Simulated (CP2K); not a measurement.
# CH6GeO (SMILES C[O][GeH3]) at BLYP-D3(BJ)/DZVP-MOLOPT-SR-GTH (core potential)

What is the vertical ionisation energy of CH6GeO at BLYP-D3(BJ)/DZVP-MOLOPT-SR-GTH (core potential)? 

The calculation is run with CP2K 2026.2.

2 further runs of the same task are left out: 2 set aside as unsound or not needed.

## 1. The molecule

CH6GeO: 9 atoms, total charge 0, spin state singlet. As SMILES, `C[O][GeH3]`. The shape is that of a PBE0-D4/def2-TZVP optimisation.

Bond lengths: C1–O2 1.406 Å, O2–Ge3 1.779 Å, C1–H4 1.093 Å, C1–H5 1.099 Å, C1–H6 1.099 Å, Ge3–H7 1.542 Å, Ge3–H8 1.531 Å, Ge3–H9 1.542 Å. Some angles: C1–O2–Ge3 117.8°, O2–C1–H4 108.1°, O2–C1–H5 112.2°, O2–C1–H6 112.2°, O2–Ge3–H7 108.9°, O2–Ge3–H8 104.9°, O2–Ge3–H9 108.9°, H4–C1–H5 108.0°, H4–C1–H6 108.0°, H5–C1–H6 108.1°.

## 2. A single-point energy at BLYP-D3(BJ)/DZVP-MOLOPT-SR-GTH (core potential)

Input file job.inp:

```
&GLOBAL
    PROJECT job
    RUN_TYPE ENERGY
    PRINT_LEVEL MEDIUM
&END

&FORCE_EVAL
    METHOD QUICKSTEP
    &DFT
        BASIS_SET_FILE_NAME BASIS_MOLOPT
        POTENTIAL_FILE_NAME GTH_POTENTIALS
        CHARGE 0
        MULTIPLICITY 1
        &QS
            METHOD GPW
            EPS_DEFAULT 1.0E-10
        &END
        &MGRID
            CUTOFF 400
            REL_CUTOFF 50
            NGRIDS 4
        &END
        # no periodic images
        &POISSON
            PERIODIC NONE
            POISSON_SOLVER MULTIPOLE
        &END
        # self-consistent field
        &SCF
            SCF_GUESS ATOMIC
            EPS_SCF 1.0E-06
            MAX_SCF 50
            &OT ON
                MINIMIZER DIIS
                PRECONDITIONER FULL_SINGLE_INVERSE
            &END
            &OUTER_SCF
                EPS_SCF 1.0E-06
                MAX_SCF 8
            &END
        &END
        &XC
            &XC_FUNCTIONAL BLYP
            &END
            &VDW_POTENTIAL
                POTENTIAL_TYPE PAIR_POTENTIAL
                &PAIR_POTENTIAL
                    TYPE DFTD3(BJ)
                    PARAMETER_FILE_NAME dftd3.dat
                    REFERENCE_FUNCTIONAL BLYP
                    R_CUTOFF 15
                &END
            &END
        &END
        # extra output
        &PRINT
            &MOMENTS
                PERIODIC F
                REFERENCE COM
                MAX_MOMENT 1
            &END
            &MO_CUBES
                NLUMO 3
                NHOMO -1
                WRITE_CUBE F
            &END
            &HIRSHFELD OFF
            &END
        &END
    &END
    &SUBSYS
        &CELL
            ABC [angstrom] 10.1 11.1 10.8
            PERIODIC NONE
        &END
        &COORD
            UNIT bohr
            C     -0.8722976     1.7753977    -1.6622031
            O     -1.2421170    -0.7248989    -0.8452745
            Ge     0.7738428    -1.8980409     1.5765985
            H     -2.2570889     2.1780983    -3.1397800
            H      1.0221529     2.0683052    -2.4594786
            H     -1.1483866     3.1497955    -0.1307690
            H      3.5341658    -1.7744528     0.6521445
            H     -0.1022342    -4.6184906     2.0225739
            H      0.4590145    -0.2430188     3.9536850
        &END
        &TOPOLOGY
            &CENTER_COORDINATES
            &END
        &END
        &KIND C
            BASIS_SET DZVP-MOLOPT-SR-GTH-q4
            POTENTIAL GTH-BLYP-q4
        &END
        &KIND O
            BASIS_SET DZVP-MOLOPT-SR-GTH-q6
            POTENTIAL GTH-BLYP-q6
        &END
        &KIND Ge
            BASIS_SET DZVP-MOLOPT-SR-GTH-q4
            POTENTIAL GTH-BLYP-q4
        &END
        &KIND H
            BASIS_SET DZVP-MOLOPT-SR-GTH-q1
            POTENTIAL GTH-BLYP-q1
        &END
    &END
&END
```

The run is started by

```console
$ OMP_NUM_THREADS=1 cp2k.psmp -i job.inp -o job.out
```

Standard output:

```text
CP2K| version string:                                       CP2K version 2026.2
 CP2K| Input file name                                                   job.inp

 GLOBAL| Basis set file name                                        BASIS_MOLOPT
 GLOBAL| Potential file name                                      GTH_POTENTIALS
 GLOBAL| Coordinate file name                                      __STD_INPUT__
 GLOBAL| Method name                                                        CP2K
 GLOBAL| Project name                                                        job
 GLOBAL| Run type                                                         ENERGY
 GLOBAL| FFT library                                                       FFTW3
 GLOBAL| Diagonalization library                                       ScaLAPACK
 GLOBAL| Global print level                                               MEDIUM
 GLOBAL| Total number of message passing processes                             1
 GLOBAL| Number of threads for this process                                    1
 GLOBAL| CPU model name                                                  UNKNOWN

 CELL| Volume [angstrom^3]:                                          1210.788000
 CELL| Vector a [angstrom]:      10.100     0.000     0.000   |a| =    10.100000
 CELL| Vector b [angstrom]:       0.000    11.100     0.000   |b| =    11.100000
 CELL| Vector c [angstrom]:       0.000     0.000    10.800   |c| =    10.800000
 CELL| Angle (b,c), alpha [degree]:                                    90.000000
 CELL| Angle (a,c), beta  [degree]:                                    90.000000
 CELL| Angle (a,b), gamma [degree]:                                    90.000000
 CELL| Numerically orthorhombic:                                             YES
 CELL| Periodicity                                                          NONE

 GENERATE|  Preliminary Number of Bonds generated:                             0
 GENERATE|  Achieved consistency in connectivity generation.

 PW_GRID| Information for grid number                                          1
 PW_GRID| Cutoff [a.u.]                                                     25.8
 PW_GRID| spherical cutoff:                                                   NO
 PW_GRID|   Bounds   1              0      49                Points:          50
 PW_GRID|   Bounds   2              0      49                Points:          50
 PW_GRID|   Bounds   3              0      49                Points:          50
 PW_GRID| Volume element (a.u.^3)  0.6537E-01     Volume (a.u.^3)      8170.8025
 PW_GRID| Grid span                                                    HALFSPACE

 DFT| Spin restricted Kohn-Sham (RKS) calculation                            RKS
 DFT| Multiplicity                                                             1
 DFT| Number of spin states                                                    1
 DFT| Charge                                                                   0
 DFT| Self-interaction correction (SIC)                                       NO
 DFT| Cutoffs: density                                              1.000000E-10
 DFT|          gradient                                             1.000000E-10
 DFT|          tau                                                  1.000000E-10
 DFT|          cutoff_smoothing_range                               0.000000E+00
 DFT| XC density smoothing                                                  NONE
 DFT| XC derivatives                                                          PW

 FUNCTIONAL| BECKE88:
 FUNCTIONAL| LYP:

 vdW POTENTIAL|                                                   Pair Potential
 vdW POTENTIAL|          DFT-D3 (Version 3.1)
 vdW POTENTIAL|          Potential Form: S. Grimme et al, JCP 132: 154104 (2010)
 vdW POTENTIAL|          BJ Damping: S. Grimme et al, JCC 32: 1456 (2011)
 vdW POTENTIAL|          Cutoff Radius [Bohr]:                             28.35
 vdW POTENTIAL|          s6 Scaling Factor:                               1.0000
 vdW POTENTIAL|          a1 Damping Factor:                               0.4298
 vdW POTENTIAL|          s8 Scaling Factor:                               2.6996
 vdW POTENTIAL|          a2 Damping Factor:                               4.2359
 vdW POTENTIAL|          Cutoff for CN calculation:                   0.1000E-05

 QS| Method:                                                                 GPW
 QS| Density plane wave grid type                        NON-SPHERICAL FULLSPACE
 QS| Number of grid levels:                                                    4
 QS| Density cutoff [a.u.]:                                                200.0
 QS| Multi grid cutoff [a.u.]: 1) grid level                               200.0
 QS|                           2) grid level                                66.7
 QS|                           3) grid level                                22.2
 QS|                           4) grid level                                 7.4
 QS| Grid level progression factor:                                          3.0
 QS| Relative density cutoff [a.u.]:                                        25.0
 QS| Interaction thresholds: eps_pgf_orb:                                1.0E-05
 QS|                         eps_filter_matrix:                          0.0E+00
 QS|                         eps_core_charge:                            1.0E-12
 QS|                         eps_rho_gspace:                             1.0E-10
 QS|                         eps_rho_rspace:                             1.0E-10
 QS|                         eps_gvg_rspace:                             1.0E-05
[... 173 lines left out ...]
  Step     Update method      Time    Convergence         Total energy    Change
[... 3 lines left out ...]
  Decoupling Energy:                                               0.0007742425
[... 3 lines left out ...]
  Decoupling Energy:                                               0.0003616063
[... 3 lines left out ...]
  Decoupling Energy:                                               0.0005796508
[... 3 lines left out ...]
  Decoupling Energy:                                               0.0005752637
[... 3 lines left out ...]
  Decoupling Energy:                                               0.0005248750
[... 3 lines left out ...]
  Decoupling Energy:                                               0.0004441584
[... 3 lines left out ...]
  Decoupling Energy:                                               0.0006477951
[... 3 lines left out ...]
  Decoupling Energy:                                               0.0003481156
[... 3 lines left out ...]
  Decoupling Energy:                                               0.0001778242
[... 3 lines left out ...]
  Decoupling Energy:                                               0.0000348167
[... 3 lines left out ...]
  Decoupling Energy:                                               0.0000401478
[... 3 lines left out ...]
  Decoupling Energy:                                               0.0000422923
[... 3 lines left out ...]
  Decoupling Energy:                                               0.0000514506
[... 3 lines left out ...]
  Decoupling Energy:                                               0.0000558598
[... 3 lines left out ...]
  Decoupling Energy:                                               0.0000562221
[... 3 lines left out ...]
  Decoupling Energy:                                               0.0000548250
[... 3 lines left out ...]
  Decoupling Energy:                                               0.0000546917
[... 3 lines left out ...]
  Decoupling Energy:                                               0.0000541306
[... 3 lines left out ...]
  Decoupling Energy:                                               0.0000548082
[... 3 lines left out ...]
  Decoupling Energy:                                               0.0000553708
[... 3 lines left out ...]
  Decoupling Energy:                                               0.0000555779
[... 3 lines left out ...]
  Decoupling Energy:                                               0.0000552907
[... 3 lines left out ...]
  Decoupling Energy:                                               0.0000552035
[... 3 lines left out ...]
  Decoupling Energy:                                               0.0000552289
[... 3 lines left out ...]
  Decoupling Energy:                                               0.0000552310
[... 12 lines left out ...]
  Hartree energy:                                              30.08465947562317
[... 1 line left out ...]
  Dispersion energy:                                           -0.01073306628332
[... 1 line left out ...]
  Total energy:                                               -29.10874889836687

  outer SCF iter =    1 RMS gradient =   0.14E-04 energy =        -29.1087488984

  ----------------------------------- OT ---------------------------------------
  Minimizer      : DIIS                : direct inversion
                                         in the iterative subspace
                                         using   7 DIIS vectors
                                         safer DIIS on
  Preconditioner : FULL_SINGLE_INVERSE : inversion of
                                         H + eS - 2*(Sc)(c^T*H*c+const)(Sc)^T
  Precond_solver : DEFAULT
  stepsize       :    0.08000000                  energy_gap     :    0.08000000
  eps_taylor     :   0.10000E-15                  max_taylor     :             4
  ----------------------------------- OT ---------------------------------------

  Step     Update method      Time    Convergence         Total energy    Change
  ------------------------------------------------------------------------------
  Decoupling Energy:                                               0.0000552217
     1 OT DIIS     0.80E-01    2.7     0.00002553       -29.1087489553 -5.70E-08
  Decoupling Energy:                                               0.0000552192
     2 OT DIIS     0.80E-01    1.4     0.00001795       -29.1087489859 -3.05E-08
  Decoupling Energy:                                               0.0000552161
     3 OT DIIS     0.80E-01    1.4     0.00000417       -29.1087490166 -3.07E-08
  Decoupling Energy:                                               0.0000552163
     4 OT DIIS     0.80E-01    1.4     0.00000179       -29.1087490180 -1.44E-09
  Decoupling Energy:                                               0.0000552157
     5 OT DIIS     0.80E-01    1.4     0.00000055       -29.1087490183 -2.78E-10

  *** SCF run converged in     5 steps ***

  Electronic density on regular grids:        -20.0000000004       -0.0000000004
  Core density on regular grids:               19.9999999978       -0.0000000022
  Total charge density on r-space grids:       -0.0000000026
  Total charge density g-space grids:          -0.0000000026

  Overlap energy of the core charge distribution:               0.00000272282544
  Self energy of the core charge distribution:                -71.89186530820979
  Core Hamiltonian energy:                                     21.23706495233905
  Hartree energy:                                              30.08461639532072
  Exchange-correlation energy:                                 -8.52783471426661
  Dispersion energy:                                           -0.01073306628332

  Total energy:                                               -29.10874901827451

  outer SCF iter =    2 RMS gradient =   0.55E-06 energy =        -29.1087490183
  outer SCF loop converged in   2 iterations or   55 steps

 !-----------------------------------------------------------------------------!
                     Mulliken Population Analysis

 #  Atom  Element  Kind  Atomic population                           Net charge
       1     C        1          4.135772                             -0.135772
       2     O        2          6.455104                             -0.455104
       3     Ge       3          3.762148                              0.237852
[... 5 lines of this table left out ...]
       9     H        4          0.951001                              0.048999
 # Total charge                             20.000000                 -0.000000

 !-----------------------------------------------------------------------------!

 ELECTRIC/MAGNETIC MOMENTS
  Reference Point [Bohr]              9.16120536     10.02847291     10.56554661
  Charges
    Electronic=    -20.00000000    Core=    20.00000000    Total=    -0.00000000
  Dipoles are based on the traditional operator.
  Dipole moment [Debye]
    X=  0.1060316E+01 Y=  0.3793577E+00 Z=  0.8072350E+00  Total=      1.3855720

  Eigenvalues of the occupied subspace spin            1
 ---------------------------------------------
      -0.89314106     -0.59663887     -0.49818595     -0.38831615
      -0.38461482     -0.37460223     -0.30139014     -0.29829337
      -0.24529441     -0.21312853
 Fermi Energy [eV] :   -5.799522

  Using OT eigensolver for additional unoccupied orbitals spin            1
  Lowest Eigenvalues of the unoccupied subspace spin            1
 -----------------------------------------------------
 OT| Eigensolver reached convergence in 73 iterations
       0.00229429      0.08405181      0.09364642

 HOMO - LUMO gap [eV] :    5.861953

 ENERGY| Total FORCE_EVAL ( QS ) energy [hartree]            -29.108749018274505

 MEMORY| Estimated peak process memory [MiB]                                 929

 -------------------------------------------------------------------------------
 ----                             MULTIGRID INFO                            ----
 -------------------------------------------------------------------------------
 count for grid        1:          16787          cutoff [a.u.]          200.00
 count for grid        2:           7477          cutoff [a.u.]           66.67
 count for grid        3:           4556          cutoff [a.u.]           22.22
 count for grid        4:           1324          cutoff [a.u.]            7.41
 total gridlevel count  :          30144

 -------------------------------------------------------------------------------
 -                                                                             -
 -                                T I M I N G                                  -
 -                                                                             -
 -------------------------------------------------------------------------------
 SUBROUTINE                       CALLS  ASD         SELF TIME        TOTAL TIME
                                MAXIMUM       AVERAGE  MAXIMUM  AVERAGE  MAXIMUM
 CP2K                                 1  1.0    0.084    0.084   79.188   79.188
 qs_energies                          1  2.0    0.000    0.000   78.580   78.580
 scf_env_do_scf                       1  3.0    0.000    0.000   77.764   77.764
 scf_env_do_scf_inner_loop           55  4.0    0.004    0.004   75.292   75.292
 qs_ks_update_qs_env                 57  5.0    0.001    0.001   63.943   63.943
 rebuild_ks_matrix                   55  6.0    0.000    0.000   63.940   63.940
 qs_ks_build_kohn_sham_matrix        55  7.0    0.006    0.006   63.940   63.940
 fft_wrap_pw1pw2                    941 10.3    0.017    0.017   57.975   57.975
 fft_wrap_pw1pw2_200                608 11.8    5.474    5.474   56.411   56.411
 qs_vxc_create                       55  8.0    0.001    0.001   47.001   47.001
 xc_vxc_pw_create                    55  9.0    0.590    0.590   47.000   47.000
 xc_pw_derive                       330 11.0    0.003    0.003   33.181   33.181
 fft3d_s                            942 12.3   31.981   31.981   31.990   31.990
 xc_pw_divergence                    55 10.0    0.002    0.002   24.459   24.459
 xc_rho_set_and_dset_create          55 10.0    2.332    2.332   21.753   21.753
 -------------------------------------------------------------------------------

 -------------------------------------------------------------------------------
```

Wall time 80 s (1 thread of Arm Neoverse V1, shared host); peak memory 0.94 GiB.

[end of part 1 of 2]
